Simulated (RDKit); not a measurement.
# C2H7FSSi (SMILES CSC[SiH2]F) at UFF

Wanted: a structure relaxation of C2H7FSSi. Input form: a Python script.

Program for the calculation: RDKit 2026.09.1.

1 further run of the same task is left out (set aside as unsound or not needed).

### Step 1. The structure to begin with

C2H7FSSi: 12 atoms, total charge 0, spin state singlet. SMILES: `CSC[SiH2]F`. The coordinates come from a GFN2-xTB relaxation. This is one conformer, not always the lowest. The run starts from this shape.

Bond lengths: C1–S2 1.813 Å, S2–C3 1.827 Å, C3–Si4 1.899 Å, Si4–F5 1.612 Å, C1–H6 1.086 Å, C1–H7 1.086 Å, C1–H8 1.085 Å, C3–H9 1.090 Å, C3–H10 1.090 Å, Si4–H11 1.456 Å, Si4–H12 1.451 Å. Some angles: C1–S2–C3 100.2°, S2–C3–Si4 113.1°, C3–Si4–F5 105.6°, S2–C1–H6 109.4°, S2–C1–H7 110.2°, S2–C1–H8 106.5°, S2–C3–H9 104.3°, S2–C3–H10 107.3°, Si4–C3–H9 110.6°, Si4–C3–H10 113.5°.

### Step 2. A structure relaxation at UFF

Contents of mol.sdf:

```

     RDKit          3D

 12 11  0  0  0  0  0  0  0  0999 V2000
   -1.3281    0.9806    1.0732 C   0  0  0  0  0  0  0  0  0  0  0  0
    0.4146    1.4044    0.8051 S   0  0  0  0  0  0  0  0  0  0  0  0
    0.7417    0.4682   -0.7290 C   0  0  0  0  0  0  0  0  0  0  0  0
    0.8231   -1.4092   -0.4543 Si  0  0  0  0  0  4  0  0  0  0  0  0
    1.2841   -2.0351   -1.8665 F   0  0  0  0  0  0  0  0  0  0  0  0
   -1.8967    1.2098    0.1762 H   0  0  0  0  0  0  0  0  0  0  0  0
   -1.4227   -0.0698    1.3310 H   0  0  0  0  0  0  0  0  0  0  0  0
   -1.6724    1.5981    1.8963 H   0  0  0  0  0  0  0  0  0  0  0  0
    1.7028    0.8464   -1.0764 H   0  0  0  0  0  0  0  0  0  0  0  0
   -0.0115    0.7679   -1.4582 H   0  0  0  0  0  0  0  0  0  0  0  0
   -0.4848   -1.9981   -0.2058 H   0  0  0  0  0  0  0  0  0  0  0  0
    1.8499   -1.7634    0.5084 H   0  0  0  0  0  0  0  0  0  0  0  0
  2  1  1  0
  3  2  1  0
  4  3  1  0
  5  4  1  0
  6  1  1  0
  7  1  1  0
  8  1  1  0
  9  3  1  0
 10  3  1  0
 11  4  1  0
 12  4  1  0
M  END
$$$$
```

Contents of job.py:

```python
# UFF minimise with RDKit
import json
import numpy as np
from rdkit import Chem
from rdkit.Chem import AllChem

m = Chem.MolFromMolFile("mol.sdf", removeHs=False)
symbols = [a.GetSymbol() for a in m.GetAtoms()]
start = m.GetConformer().GetPositions().copy()

ff = AllChem.UFFGetMoleculeForceField(m)
e0 = ff.CalcEnergy()
print(f"start   E = {e0:.5f} kcal/mol")
path, flag, n = [], 1, 0
while flag and n < 2000:
    flag = ff.Minimize(maxIts=20, forceTol=0.0001)
    n += 20
    path.append((n, ff.CalcEnergy(), m.GetConformer().GetPositions().tolist()))
    print(f"{n:5d}   E = {path[-1][1]:.5f} kcal/mol")
print("converged" if flag == 0 else "iteration limit reached")
final = m.GetConformer().GetPositions()
for a, p in zip(symbols, final):
    print(f"{a:<2} {p[0]:11.5f} {p[1]:11.5f} {p[2]:11.5f}")
print(f"energy gained {e0 - path[-1][1]:.4f} kcal/mol")
json.dump(dict(symbols=symbols, start=start.tolist(), start_energy=e0, energy=path[-1][1], final=final.tolist(), path=path, success=flag == 0), open("results.json", "w"))
```

Started as:

```console
$ python job.py
```

What it wrote:

```text
start   E = 6.35811 kcal/mol
   20   E = 1.01118 kcal/mol
   40   E = 0.84705 kcal/mol
   60   E = 0.80730 kcal/mol
   80   E = 0.79562 kcal/mol
  100   E = 0.79425 kcal/mol
  120   E = 0.79403 kcal/mol
  140   E = 0.79399 kcal/mol
  160   E = 0.79398 kcal/mol
  180   E = 0.79398 kcal/mol
  200   E = 0.79398 kcal/mol
converged
C     -1.34157     1.03498     1.00439
S      0.46886     1.23755     0.94980
C      0.69933     0.43670    -0.67369
Si     0.90733    -1.40946    -0.45828
F      1.21299    -2.11580    -1.95845
H     -1.81265     1.58894     0.16603
H     -1.61342    -0.03851     0.94494
H     -1.72154     1.44653     1.96175
H      1.62530     0.83686    -1.13502
H     -0.14992     0.64706    -1.35657
H     -0.31434    -1.99461     0.11237
H      2.03964    -1.67045     0.44272
energy gained 5.5641 kcal/mol
```

Run time: 0.2 s. Hardware: 1 thread of AMD EPYC 7R32 (Zen 2), shared host.

The path in brief:

```
step  energy from the first frame kept (eV)
  20                                 0.0000
  40                                -0.0071
  60                                -0.0088
  80                                -0.0093
 100                                -0.0094
 120                                -0.0094
 140                                -0.0094
 160                                -0.0094
 180                                -0.0094
 200                                -0.0094
```

After the run. Bond lengths: C1–S2 1.823 Å, S2–C3 1.825 Å, C3–Si4 1.870 Å, Si4–F5 1.686 Å, C1–H6 1.110 Å, C1–H7 1.109 Å, C1–H8 1.109 Å, C3–H9 1.109 Å, C3–H10 1.110 Å, Si4–H11 1.470 Å, Si4–H12 1.470 Å. Some angles: C1–S2–C3 95.9°, S2–C3–Si4 110.2°, C3–Si4–F5 109.3°, S2–C1–H6 110.1°, S2–C1–H7 110.5°, S2–C1–H8 109.0°, S2–C3–H9 108.5°, S2–C3–H10 111.6°, Si4–C3–H9 108.1°, Si4–C3–H10 110.1°.

### Step 3. Summary of results

At UFF:

```
                      quantity       value
steric energy (arbitrary zero)  0.00127 Eh
```

At the final geometry: Bond lengths: C1–S2 1.823 Å, S2–C3 1.825 Å, C3–Si4 1.870 Å, Si4–F5 1.686 Å, C1–H6 1.110 Å, C1–H7 1.109 Å, C1–H8 1.109 Å, C3–H9 1.109 Å, C3–H10 1.110 Å, Si4–H11 1.470 Å, Si4–H12 1.470 Å. Some angles: C1–S2–C3 95.9°, S2–C3–Si4 110.2°, C3–Si4–F5 109.3°, S2–C1–H6 110.1°, S2–C1–H7 110.5°, S2–C1–H8 109.0°, S2–C3–H9 108.5°, S2–C3–H10 111.6°, Si4–C3–H9 108.1°, Si4–C3–H10 110.1°. The optimisation took 200 steps and changed the energy by -0.241 eV.
